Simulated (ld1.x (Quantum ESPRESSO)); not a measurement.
# An ultrasoft potential for P, from input to tests

Aim: build the potential from the settings below, then test how well it stands in for the atom: other configurations, scattering, ghost states and the plane-wave cutoff that it needs.

Program: ld1.x (Quantum ESPRESSO) 7.5. Reference atom: PBE, scalar-relativistic, spherical and spin-unpolarised. All values are calculated.

### Step 1. The design

The settings as typed:

- element: phosphorus (P, Z = 15)
- type: ultrasoft
- frozen core: [He]
- valence charge: 13
- reference configuration: 2s2 2p6 3s2 3p3
- partial waves: 2s (bound): rcut 0.85, rcutus 1.00 bohr; 3s (bound): rcut 0.85, rcutus 1.00 bohr; 2p (bound): rcut 0.70, rcutus 0.95 bohr; 3p (bound): rcut 0.70, rcutus 0.95 bohr; 3d channel at 0.05 Ry: rc 1.00 bohr
- local potential: the d channel
- core correction: not asked for
- augmentation charge: built from norm-conserving waves at rcut, not smoothed further

The outer shells as boxes (Hund's rule for the drawing; the calculation is spin-unpolarised):

```
[He] core
2s [↑↓]
2p [↑↓][↑↓][↑↓]
3s [↑↓]
3p [↑ ][↑ ][↑ ]
```

The nodes and maxima of the atom's own shells, from an earlier all-electron run, set the scale for the radii.

All-electron outer shells of the reference configuration (PBE, scalar-relativistic, ld1.x):

```csv
shell,level (eV),outermost node (bohr),outermost maximum (bohr)
1s,-2084.17,–,0.07
2s,-173.99,0.14,0.42
2p,-124.49,–,0.36
3s,-13.97,0.65,1.58
3p,-5.51,0.64,1.83
```

### Step 2. Generating the potential

The input, P.in:

```
 &input
   title='P', zed=15., rel=1, dft='PBE', iswitch=3,
   config='[Ne] 3s2 3p3 3d-2',
   nld=3, rlderiv=1.10, eminld=-15.0, emaxld=5.0, deld=0.04
 /
 &inputp
   pseudotype=3, tm=.true., lloc=2,
   nlcc=.false.,
   file_pseudopw='P.UPF', file_wfcaegen='ae.wfc', file_wfcncgen='nc.wfc', file_beta='beta', file_chi='chi', file_wfcusgen='us.wfc'
 /
5
2S  1  0   2.00   0.00  0.85  1.00  0.0
3S  2  0   2.00   0.00  0.85  1.00  0.0
2P  2  1   6.00   0.00  0.70  0.95  0.0
3P  3  1   3.00   0.00  0.70  0.95  0.0
3D  3  2  -2.00   0.05  1.00  1.00  0.0
 &test
   configts(1)='2s2 2p6 3s2 3p3'
 /
```

The run is started by

```sh
ld1.x < P.in > P.out
```

What the program wrote to P.out (without the banner and most projector matrices):

```text
     Program LD1 v.7.5
     --------------------------- All-electron run ----------------------------

     P
     scalar relativistic calculation

     atomic number is 15.00
     dft =PBE   lsd =0 sic =0 latt =0  beta=0.20 tr2=1.0E-14
     Exchange-correlation= PBE
                           (   1   4   3   4   0   0   0)
     mesh =1147 r(mesh) = 101.18493 a.u. xmin = -7.00 dx = 0.01250
     1 Ry =  13.60569312 eV, c = 137.03599908

     n l     nl                  e(Ry)          e(Ha)          e(eV)
     1 0     1S 1( 2.00)      -153.1838       -76.5919     -2084.1715
     2 0     2S 1( 2.00)       -12.7881        -6.3941      -173.9915
     2 1     2P 1( 6.00)        -9.1501        -4.5751      -124.4937
     3 0     3S 1( 2.00)        -1.0267        -0.5134       -13.9693
     3 1     3P 1( 3.00)        -0.4047        -0.2024        -5.5068

     final scf error:  5.1E-15 reached in  24 iterations

     Etot =    -683.805637 Ry,    -341.902819 Ha,   -9303.649656 eV

     Ekin =     685.944791 Ry,     342.972395 Ha,    9332.754320 eV
     Encl =   -1630.856241 Ry,    -815.428120 Ha,  -22188.929539 eV
     Eh   =     307.091979 Ry,     153.545990 Ha,    4178.199232 eV
     Exc  =     -45.986166 Ry,     -22.993083 Ha,    -625.673668 eV

     normalization and overlap integrals

     s(1S/1S) =  1.000000  <r> =   0.1036  <r2> =    0.0144  r(max) =   0.0675
     s(2S/2S) =  1.000000  <r> =   0.5197  <r2> =    0.3221  r(max) =   0.4187
     s(2P/2P) =  1.000000  <r> =   0.4853  <r2> =    0.2957  r(max) =   0.3559
     s(3S/3S) =  1.000000  <r> =   1.8959  <r2> =    4.1855  r(max) =   1.5753
     s(3P/3P) =  1.000000  <r> =   2.3728  <r2> =    6.7870  r(max) =   1.8302

     ------------------------ End of All-electron run ------------------------

     --------------------- Generating US pseudopotential ---------------------

      Generating local pot.: lloc=2, matching radius rcloc =   1.0000

      Wfc   2S  rcut= 0.854  Using Troullier-Martins method
      Wfc-us  2S rcutus= 0.992  Estimated cut-off energy=    55.18 Ry

      Wfc   3S  rcut= 0.854  Using Troullier-Martins method
      Wfc-us  3S rcutus= 0.992  Estimated cut-off energy=   116.53 Ry

      Wfc   2P  rcut= 0.699  Using Troullier-Martins method
      Wfc-us  2P rcutus= 0.944  Estimated cut-off energy=    94.17 Ry

      Wfc   3P  rcut= 0.699  Using Troullier-Martins method
      Wfc-us  3P rcutus= 0.944  Estimated cut-off energy=   182.99 Ry

     ------------------- End of pseudopotential generation -------------------

     [... the all-electron block is printed once more ...]


     Computing logarithmic derivative in   1.10320

       Warning: n=1, l=0 expected 0 nodes, found 1
       Setting wfc to zero for this iteration
       (This warning will only be printed once per wavefunction)

       Warning: n=2, l=1 expected 0 nodes, found 1
       Setting wfc to zero for this iteration
       (This warning will only be printed once per wavefunction)

     Computing logarithmic derivative in   1.10320
     Computing the partial wave expansion
     R is outside the sphere for l=    0 j= 0.00
     R is outside the sphere for l=    0 j= 0.00
     R is outside the sphere for l=    1 j= 0.00
     R is outside the sphere for l=    1 j= 0.00
       no projector for channel:   2

     ---------------------- Testing the pseudopotential ----------------------

     P
     scalar relativistic calculation

     atomic number is 15.00   valence charge is 13.00
     dft =PBE   lsd =0 sic =0 latt =0  beta=0.20 tr2=1.0E-14
     mesh =1147 r(mesh) = 101.18493 xmin = -7.00 dx = 0.01250

     n l     nl             e AE (Ry)        e PS (Ry)    De AE-PS (Ry)
     1 0     2S   1( 2.00)      -12.78814      -13.29039        0.50225  !
     2 1     2P   1( 6.00)       -9.15012       -9.66594        0.51582  !
     2 0     3S   1( 2.00)       -1.02672       -0.84153       -0.18519  !
     3 1     3P   1( 3.00)       -0.40475       -0.37491       -0.02983  !

     eps = 2.8E-15  iter = 47

     Etot =    -683.805637 Ry,    -341.902819 Ha,   -9303.649656 eV
     Etotps =  -245.063467 Ry,    -122.531733 Ha,   -3334.258328 eV

     Ekin =      63.456076 Ry,      31.728038 Ha,     863.363891 eV
     Encl =    -499.836132 Ry,    -249.918066 Ha,   -6800.617019 eV
     Ehrt =     165.157744 Ry,      82.578872 Ha,    2247.085582 eV
     Ecxc =     -25.087607 Ry,     -12.543804 Ha,    -341.334282 eV
     Epseu=      51.246452 Ry,      25.623226 Ha,     697.243501 eV

     ---------------------- End of pseudopotential test ----------------------
```

Wall time 2.7 s (1 thread of Neoverse-V1, shared host). (Generation and the later configuration tests together.)

Partial waves on a coarse radial grid (AE all-electron, PS pseudo):

```csv
r (bohr),2s AE,2s PS,2p AE,2p PS
0.050,-0.6710,0.2208,0.1869,0.0199
0.100,-0.4172,0.4340,0.5261,0.0779
0.150,0.0903,0.6321,0.8485,0.1688
0.200,0.5835,0.8089,1.0973,0.2845
0.250,0.9696,0.9589,1.2627,0.4148
0.300,1.2310,1.0782,1.3528,0.5488
0.350,1.3803,1.1645,1.3819,0.6754
0.400,1.4403,1.2170,1.3653,0.7850
0.450,1.4342,1.2368,1.3162,0.8698
0.500,1.3823,1.2262,1.2458,0.9251
0.550,1.3009,1.1889,1.1624,0.9490
0.600,1.2021,1.1295,1.0724,0.9427
0.650,1.0953,1.0533,0.9803,0.9101
0.700,0.9867,0.9659,0.8894,0.8570
0.750,0.8807,0.8725,0.8019,0.7901
0.800,0.7801,0.7781,0.7192,0.7164
0.850,0.6867,0.6868,0.6422,0.6420
0.900,0.6011,0.6014,0.5712,0.5712
0.950,0.5238,0.5239,0.5064,0.5064
1.000,0.4547,0.4547,0.4476,0.4476
1.050,0.3933,0.3933,0.3947,0.3947
1.100,0.3393,0.3393,0.3474,0.3474
1.150,0.2921,0.2921,0.3053,0.3053
1.200,0.2509,0.2509,0.2679,0.2679
1.250,0.2151,0.2151,0.2348,0.2348
1.300,0.1841,0.1841,0.2055,0.2055
```

### Step 3. Configuration tests

The input, P.test.in:

```
 &input
   title='P', zed=15., rel=1, dft='PBE', iswitch=2,
   config='[Ne] 3s2 3p3 3d-2'
 /
 &test
   file_pseudo='P.UPF', nconf=8,
   configts(1)='2s2 2p6 3s2 3p3',
   configts(2)='2s2 2p6 3s2 3p2',
   configts(3)='2s2 2p6 3s2 3p1',
   configts(4)='2s2 2p6 3s2 3p0',
   configts(5)='2s2 2p6 3s2 3p2.5',
   configts(6)='2s2 2p6 3s0 3p5',
   configts(7)='2s2 2p6 3s2 3p3.3',
   configts(8)='2s2 2p5 3s2 3p3'
 /
```

The run is started by

```sh
ld1.x < P.test.in > P.test.out
```

P.test.out, the pseudopotential blocks, each with the warnings that came before it:

```text
     Warning: n=1, l=0 expected 0 nodes, found 1
     Warning: n=2, l=1 expected 0 nodes, found 1
     ---------------------- Testing the pseudopotential ----------------------

     P
     scalar relativistic calculation

     atomic number is 15.00   valence charge is 13.00
     dft =PBE   lsd =0 sic =0 latt =0  beta=0.20 tr2=1.0E-14
     mesh =1147 r(mesh) = 101.18493 xmin = -7.00 dx = 0.01250

     n l     nl             e AE (Ry)        e PS (Ry)    De AE-PS (Ry)
     1 0     2S   1( 2.00)      -12.78814      -13.29039        0.50225  !
     2 1     2P   1( 6.00)       -9.15012       -9.66594        0.51582  !
     2 0     3S   1( 2.00)       -1.02672       -0.84153       -0.18519  !
     3 1     3P   1( 3.00)       -0.40475       -0.37491       -0.02983  !

     eps = 2.0E-15  iter = 45

     Etot =    -683.805637 Ry,    -341.902819 Ha,   -9303.649656 eV
     Etotps =  -245.063467 Ry,    -122.531733 Ha,   -3334.258326 eV

     Ekin =      63.456076 Ry,      31.728038 Ha,     863.363892 eV
     Encl =    -499.836132 Ry,    -249.918066 Ha,   -6800.617018 eV
     Ehrt =     165.157744 Ry,      82.578872 Ha,    2247.085581 eV
     Ecxc =     -25.087607 Ry,     -12.543804 Ha,    -341.334282 eV
     Epseu=      51.246452 Ry,      25.623226 Ha,     697.243501 eV

     ---------------------- End of pseudopotential test ----------------------

     ---------------------- Testing the pseudopotential ----------------------

     P
     [...]
     n l     nl             e AE (Ry)        e PS (Ry)    De AE-PS (Ry)
     1 0     2S   1( 2.00)      -13.56972      -13.99525        0.42553  !
     2 1     2P   1( 6.00)       -9.93320      -10.37216        0.43896  !
     2 0     3S   1( 2.00)       -1.71157       -1.45304       -0.25852  !
     3 1     3P   1( 2.00)       -1.04479       -0.95302       -0.09177  !

     eps = 9.8E-15  iter = 36

     Etot =    -683.090526 Ry,    -341.545263 Ha,   -9293.920070 eV
     Etotps =  -244.407549 Ry,    -122.203775 Ha,   -3325.334115 eV
     dEtot_ae =       0.715111 Ry
     dEtot_ps =       0.655917 Ry,   Delta E=       0.059194 Ry

     [...]
     ---------------------- End of pseudopotential test ----------------------

     ---------------------- Testing the pseudopotential ----------------------

     P
     [...]
     n l     nl             e AE (Ry)        e PS (Ry)    De AE-PS (Ry)
     1 0     2S   1( 2.00)      -14.51792      -14.84451        0.32659  !
     2 1     2P   1( 6.00)      -10.88440      -11.22630        0.34191  !
     2 0     3S   1( 2.00)       -2.49572       -2.14596       -0.34976  !
     3 1     3P   1( 1.00)       -1.78418       -1.61052       -0.17367  !

     eps = 3.1E-15  iter = 34

     Etot =    -681.683247 Ry,    -340.841624 Ha,   -9274.773072 eV
     Etotps =  -243.130954 Ry,    -121.565477 Ha,   -3307.965148 eV
     dEtot_ae =       2.122390 Ry
     dEtot_ps =       1.932513 Ry,   Delta E=       0.189877 Ry

     [...]
     ---------------------- End of pseudopotential test ----------------------

     ---------------------- Testing the pseudopotential ----------------------

     P
     [...]
     n l     nl             e AE (Ry)        e PS (Ry)    De AE-PS (Ry)
     1 0     2S   1( 2.00)      -15.61064      -15.79882        0.18818  !
     2 1     2P   1( 6.00)      -11.98189      -12.18771        0.20582  !
     2 0     3S   1( 2.00)       -3.35247       -2.89154       -0.46093  !
     3 1     3P   1( 0.00)       -2.59815       -2.31991       -0.27824  !

     eps = 9.3E-15  iter = 29

     Etot =    -679.497469 Ry,    -339.748735 Ha,   -9245.034047 eV
     Etotps =  -241.169319 Ry,    -120.584659 Ha,   -3281.275744 eV
     dEtot_ae =       4.308168 Ry
     dEtot_ps =       3.894148 Ry,   Delta E=       0.414020 Ry

     [...]
     ---------------------- End of pseudopotential test ----------------------

     ---------------------- Testing the pseudopotential ----------------------

     P
     [...]
     n l     nl             e AE (Ry)        e PS (Ry)    De AE-PS (Ry)
     1 0     2S   1( 2.00)      -13.15603      -13.62317        0.46714  !
     2 1     2P   1( 6.00)       -9.51858       -9.99922        0.48063  !
     2 0     3S   1( 2.00)       -1.35452       -1.13521       -0.21931  !
     3 1     3P   1( 2.50)       -0.71036       -0.65190       -0.05846  !

     eps = 3.2E-15  iter = 33

     Etot =    -683.528192 Ry,    -341.764096 Ha,   -9299.874819 eV
     Etotps =  -244.807872 Ry,    -122.403936 Ha,   -3330.780775 eV
     dEtot_ae =       0.277445 Ry
     dEtot_ps =       0.255595 Ry,   Delta E=       0.021850 Ry

     [...]
     ---------------------- End of pseudopotential test ----------------------

     ---------------------- Testing the pseudopotential ----------------------

     P
     [...]
     n l     nl             e AE (Ry)        e PS (Ry)    De AE-PS (Ry)
     1 0     2S   1( 2.00)      -13.00747      -13.34704        0.33957  !
     2 1     2P   1( 6.00)       -9.36763       -9.71396        0.34633  !
     2 0     3S   1( 0.00)       -1.12597       -0.90305       -0.22292  !
     3 1     3P   1( 5.00)       -0.48451       -0.43455       -0.04996  !

     eps = 8.5E-15  iter = 50

     Etot =    -682.541430 Ry,    -341.270715 Ha,   -9286.449244 eV
     Etotps =  -244.127174 Ry,    -122.063587 Ha,   -3321.519413 eV
     dEtot_ae =       1.264207 Ry
     dEtot_ps =       0.936293 Ry,   Delta E=       0.327914 Ry

     [...]
     ---------------------- End of pseudopotential test ----------------------

     ---------------------- Testing the pseudopotential ----------------------

     P
     [...]
     n l     nl             e AE (Ry)        e PS (Ry)    De AE-PS (Ry)
     1 0     2S   1( 2.00)      -12.59243      -13.11223        0.51980  !
     2 1     2P   1( 6.00)       -8.95421       -9.48761        0.53340  !
     2 0     3S   1( 2.00)       -0.84720       -0.67956       -0.16764  !
     3 1     3P   1( 3.30)       -0.23793       -0.22272       -0.01521  !

     eps = 3.0E-15  iter = 56

     Etot =    -683.901688 Ry,    -341.950844 Ha,   -9304.956491 eV
     Etotps =  -245.152819 Ry,    -122.576410 Ha,   -3335.474027 eV
     dEtot_ae =      -0.096051 Ry
     dEtot_ps =      -0.089352 Ry,   Delta E=      -0.006698 Ry

     [...]
     ---------------------- End of pseudopotential test ----------------------

     ---------------------- Testing the pseudopotential ----------------------

     P
     [...]
     n l     nl             e AE (Ry)        e PS (Ry)    De AE-PS (Ry)
     1 0     2S   1( 2.00)      -15.06303      -15.29647        0.23344  !
     2 1     2P   1( 5.00)      -11.53444      -11.70795        0.17351  !
     2 0     3S   1( 2.00)       -1.94490       -1.55613       -0.38877  !
     3 1     3P   1( 3.00)       -1.22023       -1.11191       -0.10832  !

     eps = 6.8E-15  iter = 70

     Etot =    -673.492212 Ry,    -336.746106 Ha,   -9163.328355 eV
     Etotps =  -234.342952 Ry,    -117.171476 Ha,   -3188.398297 eV
     dEtot_ae =      10.313425 Ry
     dEtot_ps =      10.720514 Ry,   Delta E=      -0.407089 Ry

     [...]
     ---------------------- End of pseudopotential test ----------------------
```

Energies count from the reference configuration 2s2 2p6 3s2 3p3; the error is all-electron less pseudo.

| valence configuration | charge | ΔE all-electron (eV) | error AE − PS (meV) |
| --- | --- | --- | --- |
| 2s2 2p6 3s2 3p2 | +1 | 9.730 | +805 |
| 2s2 2p6 3s2 3p1 | +2 | 28.877 | +2583 |
| 2s2 2p6 3s2 3p0 | +3 | 58.616 | +5633 |
| 2s2 2p6 3s2 3p2.5 | +0.5 | 3.775 | +297 |
| 2s2 2p6 3s0 3p5 | 0 | 17.200 | +4461 |
| 2s2 2p6 3s2 3p3.3 | -0.3 | -1.307 | -91 |
| 2s2 2p5 3s2 3p3 | +1 | 140.321 | -5539 |

### Step 4. Logarithmic derivatives

Taken from the files of the generation run. The phase is arctan(r·u′/u) with u = r·R, unwrapped, with energies in Ry. A pole is an energy at which the radial function vanishes at the test radius. The pseudo phase is shifted by a multiple of π to meet the all-electron one at the reference energy. Levels narrower than the energy grid can be missing from the poles. The last column is the largest difference on the grid between −1 and +1 Ry.

| channel | radius (bohr) | reference (Ry) | poles AE | poles PS | window around the reference with phases within 0.05 rad (Ry) | largest difference near zero (rad) |
| --- | --- | --- | --- | --- | --- | --- |
| s | 1.10 | -1.03 | -12.04 | -12.49 | not even at the reference energy | 0.438 |
| p | 1.10 | -0.40 | -8.46 | -8.92, 4.84 | not even at the reference energy | 0.268 |
| d | 1.10 | 0.05 | none | none | below 0.0 | 0.070 |

Phases (rad) along the scan:

| E (Ry) | s AE | s PS | p AE | p PS |
| --- | --- | --- | --- | --- |
| -15.00 | 1.127 | 1.092 | 1.284 | 1.300 |
| -14.04 | 0.851 | 0.334 | 1.263 | 1.280 |
| -13.08 | -0.929 | -1.406 | 1.233 | 1.249 |
| -12.12 | -1.554 | -1.620 | 1.186 | 1.194 |
| -11.16 | -1.682 | -1.690 | 1.090 | 1.049 |
| -10.20 | -1.742 | -1.727 | 0.747 | -0.049 |
| -9.24 | -1.781 | -1.752 | -1.133 | -1.486 |
| -8.28 | -1.813 | -1.772 | -1.609 | -1.658 |
| -7.32 | -1.842 | -1.789 | -1.726 | -1.722 |
| -6.36 | -1.871 | -1.804 | -1.787 | -1.758 |
| -5.40 | -1.903 | -1.819 | -1.832 | -1.785 |
| -4.44 | -1.938 | -1.835 | -1.871 | -1.807 |
| -3.48 | -1.980 | -1.850 | -1.912 | -1.828 |
| -2.52 | -2.030 | -1.866 | -1.956 | -1.849 |
| -1.56 | -2.095 | -1.884 | -2.009 | -1.872 |
| -0.60 | -2.180 | -1.903 | -2.075 | -1.897 |
| 0.36 | -2.297 | -1.923 | -2.161 | -1.929 |
| 1.32 | -2.464 | -1.947 | -2.282 | -1.971 |
| 2.28 | -2.708 | -1.973 | -2.458 | -2.040 |
| 3.24 | -3.043 | -2.004 | -2.720 | -2.214 |
| 4.20 | -3.428 | -2.039 | -3.088 | -3.721 |

### Step 5. Plane-wave convergence, by spherical Bessel functions

This step uses the generator's waves and projectors in a separate script. Basis: spherical Bessel functions vanishing at 20 bohr, q² up to the cutoff; potential fixed at the reference.

Even at 400 Ry an occupied level stays 8623 mRy from its reference, so no cutoffs are read; the levels have long settled, so the basis size isn't the cause: the level found isn't the valence state, or the test fails for this file. The ghost test is not conclusive.

### Step 6. What came out

```
                                                quantity                           value
                                                 cutoffs                  not determined
                                            bound ghosts                  not determined
                       largest miss of a reference level                   7018 meV (2p)
                            largest test error (AE − PS)  +5633 meV, for 2s2 2p6 3s2 3p0
largest phase difference near zero energy, channels read                       0.438 rad
         lowest eigenvalue of the overlap (Bessel basis)                       0.032 (s)
```

What this shows: Already in the reference configuration the 2p level is off by 7018 meV. The worst unpolarised test, 2s2 2p6 3s2 3p0, is off by 5633 meV on 58.6 eV; by total energies transferability rates as poor. That test lies far up in energy; among those under 40 eV, nearer to bonding, the largest error is 4461 meV. Even at 400 Ry an occupied level stays 8623 mRy from its reference, so no cutoffs are read; the levels have long settled, so the basis size isn't the cause: the level found isn't the valence state, or the test fails for this file. Ghosts could not be judged. Of the channels read, s scatters worst near zero energy, by up to 0.44 rad. In the s channel the atom's pole at -12.04 Ry sits lower, at -12.49 Ry, in the pseudo curve. All of this concerns the isolated atom, not yet a solid.
